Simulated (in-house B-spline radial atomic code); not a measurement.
# Rn⁸³⁺: isotopes

Aim: how the levels of Rn⁸³⁺ shift from isotope to isotope, through nuclear size; the mass enters as a recoil term, given apart.

The numbers are computed with in-house B-spline radial atomic code version 1 (Dirac-Hartree-Fock, average of configuration, Fermi nucleus, basis-set limit), except any that are marked as measured or tabulated.

### Step 1. The atom as given

| Quantity | Value |
| --- | --- |
| element | radon (Z = 86) |
| charge | +83 |
| electrons | 3 |
| configuration | 1s2 2s1 |
| Hamiltonian | Dirac-Coulomb |
| nucleus | Fermi, rms radius 5.552 fm |

Input settings:

```ini
Z = 86
electrons = 3.0
configuration = 1s2 2s1
hamiltonian = dirac
method = hf
spin_polarised = False
nucleus = fermi
rms_radius = 5.5521
mass_number = 202
atomic_mass = 201.993263982
speed_of_light = 137.035999084
```

From the earlier run of the reference: total energy -9273.098009 hartree (electron-nucleus part -21293.1260, recoil term 0.02518418). Levels, eight at most:

```csv
orbital,occupation,energy (eV),<r> (bohr)
1s1/2,2,-110752.4,0.01497
2s1/2,1,-27966.2,0.05993
```

### Step 2. Mass number 204

Input settings:

```ini
Z = 86
electrons = 3.0
configuration = 1s2 2s1
hamiltonian = dirac
method = hf
spin_polarised = False
nucleus = fermi
rms_radius = 5.5568
mass_number = 204
atomic_mass = 203.991443729
speed_of_light = 137.035999084
```

From the run's result record (rounded, not every field):

```text
status: converged
iterations: 6
energy [hartree]: {"total": -9273.08760001, "kinetic": 11914.7516124, "nuclear": -21293.0439542, "coulomb": 171.95662405, "exact_exchange": -66.7518822368}
breit [hartree]: {"gaunt": 10.7601, "retardation": -0.1398115, "frequency_dependence": 0.01729509}
qed [hartree]: {"self_energy": 21.48935, "uehling": -5.108884, "wichmann_kroll": 0.2497066}
recoil [hartree]: 0.02493747
total_with_corrections [hartree]: -9245.79490849
orbitals [hartree, bohr; first row names the columns]:
  - ["name", "occ", "eps", "<r>"]
  - ["1s1/2", 2.0, -4070.0715004, 0.014971]
  - ["2s1/2", 1.0, -1027.7398575, 0.05993]
sum_r [bohr^k]: {"-1": 247.6679, "1": 0.08987273, "2": 0.004926079}
energy_minus_base [hartree]: 0.0104092651
energy_minus_base_with_corrections [hartree]: 0.01027366
```

Wall time 0.16 s (1 thread, shared host).

energy_minus_base is the energy less that of the reference run.

### Step 3. Mass number 205

Input settings:

```ini
Z = 86
electrons = 3.0
configuration = 1s2 2s1
hamiltonian = dirac
method = hf
spin_polarised = False
nucleus = fermi
rms_radius = 5.5569
mass_number = 205
atomic_mass = 204.991723228
speed_of_light = 137.035999084
```

From the record:

```text
status: converged
iterations: 6
energy [hartree]: {"total": -9273.08737848, "kinetic": 11914.750091, "nuclear": -21293.0422082, "coulomb": 171.956618573, "exact_exchange": -66.7518799009}
breit [hartree]: {"gaunt": 10.7601, "retardation": -0.1398115, "frequency_dependence": 0.01729509}
qed [hartree]: {"self_energy": 21.48934, "uehling": -5.10888, "wichmann_kroll": 0.2497065}
recoil [hartree]: 0.02481578
total_with_corrections [hartree]: -9245.79481418
orbitals [hartree, bohr; first row names the columns]:
  - ["name", "occ", "eps", "<r>"]
  - ["1s1/2", 2.0, -4070.0713999, 0.014971]
  - ["2s1/2", 1.0, -1027.7398399, 0.05993]
sum_r [bohr^k]: {"-1": 247.6679, "1": 0.08987273, "2": 0.004926079}
energy_minus_base [hartree]: 0.0106307888
energy_minus_base_with_corrections [hartree]: 0.0103679663
```

It took 0.07 s on 1 thread, shared host.

### Step 4. Mass number 206

Input settings:

```ini
Z = 86
electrons = 3.0
configuration = 1s2 2s1
hamiltonian = dirac
method = hf
spin_polarised = False
nucleus = fermi
rms_radius = 5.564
mass_number = 206
atomic_mass = 205.990195409
speed_of_light = 137.035999084
```

From the record:

```text
status: converged
iterations: 6
energy [hartree]: {"total": -9273.07164499, "kinetic": 11914.6420492, "nuclear": -21292.9182098, "coulomb": 171.956229566, "exact_exchange": -66.751713998}
breit [hartree]: {"gaunt": 10.76004, "retardation": -0.1398111, "frequency_dependence": 0.01729502}
qed [hartree]: {"self_energy": 21.48935, "uehling": -5.108649, "wichmann_kroll": 0.2497023}
recoil [hartree]: 0.02469545
total_with_corrections [hartree]: -9245.77902528
orbitals [hartree, bohr; first row names the columns]:
  - ["name", "occ", "eps", "<r>"]
  - ["1s1/2", 2.0, -4070.064267, 0.014971]
  - ["2s1/2", 1.0, -1027.7385954, 0.05993]
sum_r [bohr^k]: {"-1": 247.6666, "1": 0.08987287, "2": 0.004926092}
energy_minus_base [hartree]: 0.0263642819
energy_minus_base_with_corrections [hartree]: 0.0261568664
```

Wall time 0.16 s (1 thread, shared host).

### Step 5. Mass number 207

Input settings:

```ini
Z = 86
electrons = 3.0
configuration = 1s2 2s1
hamiltonian = dirac
method = hf
spin_polarised = False
nucleus = fermi
rms_radius = 5.5652
mass_number = 207
atomic_mass = 206.990730224
speed_of_light = 137.035999084
```

From the record:

```text
status: converged
iterations: 6
energy [hartree]: {"total": -9273.06898477, "kinetic": 11914.6237837, "nuclear": -21292.8972463, "coulomb": 171.956163793, "exact_exchange": -66.7516859473}
breit [hartree]: {"gaunt": 10.76002, "retardation": -0.139811, "frequency_dependence": 0.01729501}
qed [hartree]: {"self_energy": 21.48935, "uehling": -5.10861, "wichmann_kroll": 0.2497016}
recoil [hartree]: 0.02457607
total_with_corrections [hartree]: -9245.77645608
orbitals [hartree, bohr; first row names the columns]:
  - ["name", "occ", "eps", "<r>"]
  - ["1s1/2", 2.0, -4070.063061, 0.014971]
  - ["2s1/2", 1.0, -1027.7383849, 0.05993]
sum_r [bohr^k]: {"-1": 247.6664, "1": 0.0898729, "2": 0.004926094}
energy_minus_base [hartree]: 0.029024499
energy_minus_base_with_corrections [hartree]: 0.0287260716
```

Run time: 0.16 s. Hardware: 1 thread, shared host.

### Step 6. Mass number 208

Input settings:

```ini
Z = 86
electrons = 3.0
configuration = 1s2 2s1
hamiltonian = dirac
method = hf
spin_polarised = False
nucleus = fermi
rms_radius = 5.5725
mass_number = 208
atomic_mass = 207.989634513
speed_of_light = 137.035999084
```

From the record:

```text
status: converged
iterations: 6
energy [hartree]: {"total": -9273.05279534, "kinetic": 11914.5126374, "nuclear": -21292.769681, "coulomb": 171.955763517, "exact_exchange": -66.7515152387}
breit [hartree]: {"gaunt": 10.75996, "retardation": -0.1398105, "frequency_dependence": 0.01729495}
qed [hartree]: {"self_energy": 21.48935, "uehling": -5.108372, "wichmann_kroll": 0.2496972}
recoil [hartree]: 0.024458
total_with_corrections [hartree]: -9245.76021216
orbitals [hartree, bohr; first row names the columns]:
  - ["name", "occ", "eps", "<r>"]
  - ["1s1/2", 2.0, -4070.0557214, 0.014971]
  - ["2s1/2", 1.0, -1027.7371043, 0.05993]
sum_r [bohr^k]: {"-1": 247.6651, "1": 0.08987304, "2": 0.004926108}
energy_minus_base [hartree]: 0.0452139318
energy_minus_base_with_corrections [hartree]: 0.0449699832
```

Run time: 0.16 s. Hardware: 1 thread, shared host.

### Step 7. Mass number 209

Input settings:

```ini
Z = 86
electrons = 3.0
configuration = 1s2 2s1
hamiltonian = dirac
method = hf
spin_polarised = False
nucleus = fermi
rms_radius = 5.5743
mass_number = 209
atomic_mass = 208.990401389
speed_of_light = 137.035999084
```

From the record:

```text
status: converged
iterations: 6
energy [hartree]: {"total": -9273.04880173, "kinetic": 11914.4852234, "nuclear": -21292.7382168, "coulomb": 171.955664778, "exact_exchange": -66.7514731285}
breit [hartree]: {"gaunt": 10.75995, "retardation": -0.1398104, "frequency_dependence": 0.01729493}
qed [hartree]: {"self_energy": 21.48935, "uehling": -5.108313, "wichmann_kroll": 0.2496961}
recoil [hartree]: 0.02434087
total_with_corrections [hartree]: -9245.75629313
orbitals [hartree, bohr; first row names the columns]:
  - ["name", "occ", "eps", "<r>"]
  - ["1s1/2", 2.0, -4070.0539108, 0.014971]
  - ["2s1/2", 1.0, -1027.7367884, 0.05993]
sum_r [bohr^k]: {"-1": 247.6647, "1": 0.08987308, "2": 0.004926111}
energy_minus_base [hartree]: 0.0492075477
energy_minus_base_with_corrections [hartree]: 0.0488890145
```

It took 0.16 s on 1 thread, shared host.

### Step 8. Mass number 210

Input settings:

```ini
Z = 86
electrons = 3.0
configuration = 1s2 2s1
hamiltonian = dirac
method = hf
spin_polarised = False
nucleus = fermi
rms_radius = 5.5813
mass_number = 210
atomic_mass = 209.989688862
speed_of_light = 137.035999084
```

From the record:

```text
status: converged
iterations: 6
energy [hartree]: {"total": -9273.0332646, "kinetic": 11914.3785826, "nuclear": -21292.6158185, "coulomb": 171.955280635, "exact_exchange": -66.7513093001}
breit [hartree]: {"gaunt": 10.75989, "retardation": -0.13981, "frequency_dependence": 0.01729487}
qed [hartree]: {"self_energy": 21.48936, "uehling": -5.108085, "wichmann_kroll": 0.249692}
recoil [hartree]: 0.024225
total_with_corrections [hartree]: -9245.74070644
orbitals [hartree, bohr; first row names the columns]:
  - ["name", "occ", "eps", "<r>"]
  - ["1s1/2", 2.0, -4070.0468669, 0.014972]
  - ["2s1/2", 1.0, -1027.7355594, 0.05993]
sum_r [bohr^k]: {"-1": 247.6634, "1": 0.08987322, "2": 0.004926123}
energy_minus_base [hartree]: 0.0647446698
energy_minus_base_with_corrections [hartree]: 0.0644757089
```

It took 0.16 s on 1 thread, shared host.

### Step 9. The shifts

All values are changes from the reference run; energy changes under 2e-04 eV count as noise.

| change | rms radius (fm) | δ<r²> (fm²) | Δ total energy (eV) | Δ recoil term, not in the total or the levels (eV) | Δ 1s1/2 level (eV) | Δ 2s1/2 level (eV) |
| --- | --- | --- | --- | --- | --- | --- |
| mass number 204 | 5.5568 | +0.052 | +0.2833 | -0.006713 | +0.1284 | +0.02241 |
| mass number 205 | 5.5569 | +0.053 | +0.2893 | -0.01002 | +0.1311 | +0.02288 |
| mass number 206 | 5.5640 | +0.132 | +0.7174 | -0.0133 | +0.3252 | +0.05675 |
| mass number 207 | 5.5652 | +0.146 | +0.7898 | -0.01655 | +0.3581 | +0.06247 |
| mass number 208 | 5.5725 | +0.227 | +1.23 | -0.01976 | +0.5578 | +0.09732 |
| mass number 209 | 5.5743 | +0.247 | +1.339 | -0.02295 | +0.607 | +0.1059 |
| mass number 210 | 5.5813 | +0.325 | +1.762 | -0.0261 | +0.7987 | +0.1394 |

**Reading.** The total energy moves by 5419 meV for each fm² of δ<r²> (from mass number 210): a larger nucleus binds the s electrons less. For that pair the recoil (mass) term changes by 0.026 eV against 1.8 eV from size, so size rules the shift. The recoil term is approximate.
